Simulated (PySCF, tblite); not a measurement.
# C3H9B2NO2: geometry, infrared bands and NMR shifts

Aim: predict the infrared bands and NMR shifts of C3H9B2NO2 (`CBNB1OCCO1`).

The runs use tblite 0.8.0 and PySCF 2.14.0, with density-fitted response routines of our own; the level of theory stands in each step. All values are computed, except where a source is named. Atoms count from 0, in the outputs and in this text.

## Step 1: Starting geometry

17 atoms, charge 0, multiplicity 1; geometry from: force field or distance geometry start.

Bonds of the start (Å): C0–B1 1.58, B1–N2 1.53, N2–B3 1.55, B3–O4 1.46, O4–C5 1.41, C5–C6 1.51, C6–O7 1.39, O7–B3 1.46, C0–H8 1.11, C0–H9 1.10, C0–H10 1.10, B1–H11 1.19, N2–H12 1.06, C5–H13 1.11, C5–H14 1.11, C6–H15 1.09, C6–H16 1.11.

## Step 2: Relaxing the molecule with GFN2-xTB

What the job is given:

```
{"job": {"kind": "relax", "xc": "GFN2-xTB", "basis": "xTB"}, "charge": 0, "multiplicity": 1}
C      2.942900     0.324100     0.067100
B      1.937500    -0.868300     0.331800
N      0.892300    -0.779400     1.445000
B     -0.438700    -0.566600     0.684600
O     -1.718100    -0.655500     1.376200
C     -2.639800    -0.023100     0.514200
C     -1.854100     0.416800    -0.701200
O     -0.553200     0.560600    -0.233000
H      2.344500     1.257800    -0.033800
H      3.509900     0.199000    -0.872300
H      3.595600     0.397600     0.954400
H      1.599700    -1.488100    -0.620800
H      1.012600     0.124900     1.984600
H     -3.408500    -0.780500     0.245600
H     -3.144900     0.827400     1.023400
H     -1.862100    -0.326700    -1.495700
H     -2.222700     1.392000    -1.082300
```

On the command line:

```console
> OMP_NUM_THREADS=1 python probes_run.py task.json out
```

The driver reads the jobs from task.json and runs them one after another.

Log:

```text
step      E/eV     max force
  0    -669.02472    4.177
  1    -669.68285    2.860
  2    -670.16957    1.704
  3    -670.28410    0.919
  4    -670.40419    0.669
  5    -670.44139    0.605
  6    -670.49442    0.540
  7    -670.52178    0.362
  8    -670.54431    0.409
  9    -670.56240    0.356
 10    -670.58361    0.454
 11    -670.60407    0.414
 12    -670.62083    0.287
 13    -670.63566    0.299
 14    -670.65015    0.378
 15    -670.66717    0.388
 16    -670.68752    0.322
 17    -670.71732    0.444
 18    -670.75431    0.603
 19    -670.79396    0.541
 20    -670.82300    0.444
 21    -670.84697    0.376
 22    -670.86666    0.539
 23    -670.89195    0.530
 24    -670.91527    0.354
 25    -670.93798    0.375
 26    -670.95382    0.453
 27    -670.98621    0.509
 28    -671.01105    0.376
 29    -671.02707    0.559
 30    -671.04018    0.351
 31    -671.05271    0.295
 32    -671.08956    0.341
 33    -671.11059    0.320
 34    -671.13110    0.327
 35    -671.14455    0.294
 36    -671.16157    0.308
 37    -671.17651    0.413
 38    -671.19662    0.424
 39    -671.21504    0.324
 40    -671.22687    0.305
 41    -671.23460    0.252
 42    -671.24049    0.164
 43    -671.24902    0.184
 44    -671.25467    0.201
 45    -671.26314    0.207
 46    -671.27014    0.190
 47    -671.27840    0.214
 48    -671.28762    0.279
 49    -671.29761    0.231
 50    -671.30771    0.241
 51    -671.31610    0.228
 52    -671.32420    0.220
 53    -671.33065    0.241
 54    -671.33830    0.188
 55    -671.34467    0.201
 56    -671.35030    0.177
 57    -671.35423    0.123
 58    -671.35663    0.106
 59    -671.35819    0.152
 60    -671.35979    0.130
 61    -671.36158    0.102
 62    -671.36311    0.079
 63    -671.36469    0.104
 64    -671.36598    0.073
 65    -671.36669    0.062
 66    -671.36731    0.063
 67    -671.36796    0.069
 68    -671.36866    0.082
 69    -671.36935    0.070
 70    -671.37004    0.064
 71    -671.37082    0.068
 72    -671.37173    0.070
 73    -671.37271    0.060
 74    -671.37360    0.067
 75    -671.37432    0.062
 76    -671.37495    0.059
 77    -671.37558    0.070
 78    -671.37628    0.066
 79    -671.37699    0.071
 80    -671.37752    0.062
 81    -671.37801    0.058
 82    -671.37863    0.054
 83    -671.37932    0.064
 84    -671.37998    0.072
 85    -671.38058    0.061
 86    -671.38123    0.065
 87    -671.38194    0.070
 88    -671.38260    0.058
 89    -671.38311    0.065
 90    -671.38353    0.051
 91    -671.38387    0.044
 92    -671.38409    0.027
 93    -671.38418    0.014
 94    -671.38420    0.010
 95    -671.38422    0.009
```

Relaxation path: (not every step is listed)

```
step  energy from step 0 (eV)  largest force (eV/Å)
   0                   0.0000                4.1771
   1                  -0.6581                2.8599
   2                  -1.1449                1.7043
   3                  -1.2594                0.9187
   4                  -1.3795                0.6689
   5                  -1.4167                0.6055
   6                  -1.4697                0.5396
   7                  -1.4971                0.3620
   8                  -1.5196                0.4085
  16                  -1.6628                0.3216
  24                  -1.8905                0.3545
  32                  -2.0648                0.3410
  40                  -2.2021                0.3053
  48                  -2.2629                0.2791
  56                  -2.3256                0.1772
  64                  -2.3413                0.0729
  72                  -2.3470                0.0702
  80                  -2.3528                0.0620
  88                  -2.3579                0.0582
  90                  -2.3588                0.0508
  91                  -2.3591                0.0444
  92                  -2.3594                0.0272
  93                  -2.3595                0.0136
  94                  -2.3595                0.0104
  95                  -2.3595                0.0091
```

Close pairs (by a distance rule), those that changed most:

```
  bond  before (Å)  after (Å)  change (Å)
 B1–N2       1.530      1.404      -0.126
 N2–B3       1.548      1.423      -0.124
 B3–O7       1.458      1.370      -0.088
 B3–O4       1.457      1.378      -0.079
N2–H12       1.060      1.011      -0.049
 C5–C6       1.513      1.549      +0.037
 C0–H8       1.114      1.089      -0.024
 C6–O7       1.390      1.411      +0.021
```

The final coordinates are the input of the step that follows.

## Step 3: Infrared spectrum with GFN2-xTB

What the job is given:

```
{"job": {"kind": "ir", "xc": "GFN2-xTB", "basis": "xTB"}, "charge": 0, "multiplicity": 1}
C      3.439279     0.046259     0.467702
B      1.976104     0.043971    -0.130470
N      0.863802    -0.040263     0.721665
B     -0.520873    -0.038045     0.392268
O     -1.502193    -0.094609     1.358540
C     -2.761375    -0.055949     0.724444
C     -2.446116     0.009452    -0.790889
O     -1.037623     0.023336    -0.874528
H      3.917801     1.007735     0.286504
H      4.067119    -0.696607    -0.020403
H      3.477469    -0.139038     1.539116
H      1.777640     0.123290    -1.280866
H      1.036119    -0.103462     1.715748
H     -3.323574    -0.955083     0.994494
H     -3.306452     0.827018     1.073383
H     -2.825835    -0.864065    -1.330381
H     -2.838289     0.918090    -1.258391
```

Log:

```text
mode    cm-1     km/mol
  1      61.9      1.22
  2      84.6      0.46
  3     107.9      0.87
  4     115.5      3.72
  5     137.3      0.19
  6     217.0      8.72
  7     302.4      0.82
  8     369.2      0.96
  9     542.4     22.81
 10     615.3      2.24
 11     639.3    111.68
 12     717.1      4.32
 13     796.9     48.52
 14     802.7     27.36
 15     848.3      2.08
 16     863.0     10.53
 17     876.7    125.25
 18     969.4     22.60
 19     986.2     17.77
 20    1022.1     68.92
 21    1064.8     43.11
 22    1081.0    187.15
 23    1107.1      0.09
 24    1122.0    221.03
 25    1178.6      5.31
 26    1186.4      0.08
 27    1234.5      4.07
 28    1281.5     34.30
 29    1296.8     17.36
 30    1324.8    153.73
 31    1389.7     59.32
 32    1412.6   1100.61
 33    1468.0      0.98
 34    1486.8      2.34
 35    1495.4      0.73
 36    1504.7      4.59
 37    2647.2    128.82
 38    2909.8      0.20
 39    2924.8     80.65
 40    2937.4     25.79
 41    2941.9     58.16
 42    3011.9     36.87
 43    3025.6     60.12
 44    3031.3     18.73
 45    3432.9      1.29
```

Which atoms move in the most intense modes:

```
cm⁻¹  km/mol                                   atoms
 639   111.7     H11 26 %, B3 15 %, H8 14 %, N2 13 %
 877   125.2     B1 26 %, H11 20 %, H9 18 %, H8 17 %
1081   187.2     C5 29 %, O4 25 %, C6 13 %, H11 12 %
1122   221.0               B3 34 %, O4 15 %, O7 12 %
1325   153.7                       B3 41 %, H15 10 %
1413  1100.6               N2 44 %, B3 22 %, B1 20 %
2647   128.8                                H11 92 %
2925    80.7  H14 32 %, H15 25 %, H16 18 %, H13 15 %
```

## Step 4: Shielding tensors: PBE0/pcSseg-1

Settings changed since step 3:

```diff
@@ -1,2 +1,2 @@
-{"job": {"kind": "ir", "xc": "GFN2-xTB", "basis": "xTB"}, "charge": 0, "multiplicity": 1}
+{"job": {"kind": "nmr", "xc": "PBE0", "basis": "pcSseg-1"}, "charge": 0, "multiplicity": 1}
 C      3.439279     0.046259     0.467702
```

Level: GIAO PBE0/pcSseg-1 NMR shielding, non-relativistic, gas phase.

Log:

```text
coarse grid: 14248 points
cycle   1  E = -374.1333853483  dE =  1.141e+00  |g| = 8.376e-01  |ddm| = 3.503e+00
cycle   2  E = -374.0309131856  dE =  1.025e-01  |g| = 1.142e+00  |ddm| = 1.301e+00
cycle   3  E = -374.2666178461  dE = -2.357e-01  |g| = 9.364e-02  |ddm| = 7.909e-01
cycle   4  E = -374.2681741584  dE = -1.556e-03  |g| = 3.587e-02  |ddm| = 7.860e-02
cycle   5  E = -374.2684519945  dE = -2.778e-04  |g| = 8.300e-03  |ddm| = 2.771e-02
cycle   6  E = -374.2684644489  dE = -1.245e-05  |g| = 3.069e-03  |ddm| = 6.454e-03
cycle   7  E = -374.2684664346  dE = -1.986e-06  |g| = 4.455e-04  |ddm| = 2.035e-03
final grid: 137800 points
cycle   8  E = -374.3317564385  dE = -4.627e-05  |g| = 1.257e-02  |ddm| = 2.647e-02
cycle   9  E = -374.3317296252  dE =  2.681e-05  |g| = 1.758e-02  |ddm| = 1.677e-02
cycle  10  E = -374.3317874312  dE = -5.781e-05  |g| = 1.385e-03  |ddm| = 9.839e-03
cycle  11  E = -374.3317878389  dE = -4.077e-07  |g| = 1.722e-04  |ddm| = 1.078e-03
cycle  12  E = -374.3317878448  dE = -5.917e-09  |g| = 6.508e-05  |ddm| = 1.738e-04
cycle  13  E = -374.3317878458  dE = -9.622e-10  |g| = 2.351e-05  |ddm| = 7.176e-05
converged SCF energy = -374.3317878458

GIAO shielding tensors (ppm)
atom      isotropic    diamagn.    paramagn.     s11        s22        s33       span
  0 C      177.693     252.152     -74.458    164.007    176.396    192.676     28.669
  1 B       51.947     194.335    -142.389      2.700     34.394    118.746    116.046
  2 N      132.149     323.208    -191.059     22.458    158.905    215.085    192.626
  3 B       75.006     198.811    -123.805     67.252     73.523     84.243     16.991
  4 O      233.647     397.310    -163.663    126.299    256.421    318.220    191.921
  5 C      117.898     246.071    -128.172     81.889    105.882    165.925     84.036
  6 C      116.893     244.247    -127.354     78.933    105.661    166.086     87.153
  7 O      239.495     396.508    -157.014    126.025    272.305    320.154    194.129
  8 H       31.123      28.967       2.156     27.924     28.304     37.142      9.218
  9 H       30.990      28.834       2.157     27.539     28.402     37.029      9.490
 10 H       31.624      30.763       0.861     27.808     30.792     36.271      8.464
 11 H       26.104      32.945      -6.841     24.028     24.961     29.322      5.294
 12 H       26.525      33.635      -7.110     21.403     28.684     29.488      8.085
 13 H       27.246      28.077      -0.831     23.368     25.594     32.776      9.408
 14 H       27.240      28.150      -0.909     23.312     25.587     32.823      9.511
 15 H       27.178      28.510      -1.332     23.182     25.592     32.761      9.579
 16 H       27.179      28.509      -1.330     23.237     25.582     32.718      9.481
```

Run time: 42 s. Hardware: 1 thread of Arm Neoverse N1, shared host; peak memory 0.82 GiB.

The references, computed at this level on geometries of the same kind, shield at (ppm): 1H TMS 31.72, 13C TMS 186.9, 15N NH3 267.7, 17O H2O 336.1, 11B BF3·OEt2 100.1. Their shielding less the atom's gives the shift. The references are single molecules in the gas phase, so shifts against H2O, NH3, PH3, H3PO4 or CFCl3 are not on the usual liquid scales and can be off by tens of ppm. Atoms listed in one row are averaged.

```
             atoms                                   environment  σ (ppm)  δ (ppm)  δ scaled to CDCl3
            C5, C6                           sp3 CH2 bonded to O    117.4     69.5               65.9
                C0                     methyl carbon bonded to B    177.7      9.2                7.1
               H11            hydrogen on a boron bonded to C, N    26.10     5.61                  –
               H12          hydrogen on a nitrogen bonded to 2 B    26.53     5.19                  –
H13, H14, H15, H16            hydrogen on an sp3 CH2 bonded to O    27.21     4.51               4.35
       H8, H9, H10       hydrogen on a methyl carbon bonded to B    31.25     0.47               0.55
                B1                       boron bonded to C, N, H     51.9     48.1                  –
                B3  boron bonded to N, 2 O, in a 5-membered ring     75.0     25.1                  –
                N2                     nitrogen bonded to 2 B, H    132.1    135.6                  –
            O4, O7   oxygen bonded to C, B, in a 5-membered ring    236.6     99.5                  –
```

The scaled column applies a straight-line fit of computed shieldings to shifts measured in CDCl3 (root-mean-square error 0.16 ppm for H, 1.9 ppm for C).

The run also stored atomic charges by several schemes (e):

```
 atoms  Mulliken    IAO  Hirshfeld  ESP fit
    C0     -0.53  -0.58      -0.20    -0.57
    B1      0.29   0.19       0.16     0.70
    N2     -0.51  -0.46      -0.23    -1.07
    B3      0.65   0.54       0.27     1.06
O4, O7     -0.50  -0.42      -0.19    -0.51
C5, C6      0.03  -0.07       0.01     0.02
```

Mayer bond orders: C0–B1 1.02, B1–N2 1.25, N2–B3 1.10, B3–O4 1.13, O4–C5 0.89, C5–C6 1.05, C6–O7 0.90, O7–B3 1.11.

Ring of atoms B3, O4, C5, C6, O7: NICS(0) -5.6, NICS(1) -2.0, NICS(1)zz -4.2 ppm (means of both faces).

## Step 5: Results

| quantity | value |
| --- | --- |
| strongest single infrared mode (GFN2-xTB) | 1413 cm⁻¹, 1101 km/mol |
| zero-point energy (GFN2-xTB) | 83.7 kcal/mol |
| 13C shifts against TMS (PBE0/pcSseg-1, means over atoms taken as alike) | 69.5, 9.2 ppm |
| 1H shifts against TMS (PBE0/pcSseg-1, means over atoms taken as alike) | 5.61, 5.19, 4.51, 0.47 ppm |
| 11B shifts against BF3·OEt2 (PBE0/pcSseg-1) | 48.1, 25.1 ppm |
| 15N shifts against NH3 (PBE0/pcSseg-1) | 135.6 ppm |
| 17O shifts against H2O (PBE0/pcSseg-1, means over atoms taken as alike) | 99.5 ppm |

What this shows: Over 95 steps the energy fell by 2.360 eV; of the close pairs, B1–N2 changed most, 1.530 to 1.404 Å. No mode is imaginary among the 45: a minimum at this level. The strongest single mode, at 1413 cm⁻¹, has its largest shares on N2, B3 and B1 (the list is cut at 3 atoms). GFN2-xTB is a fitted tight-binding method: band positions and strengths are rough. Its intensities can rank the bands wrongly.
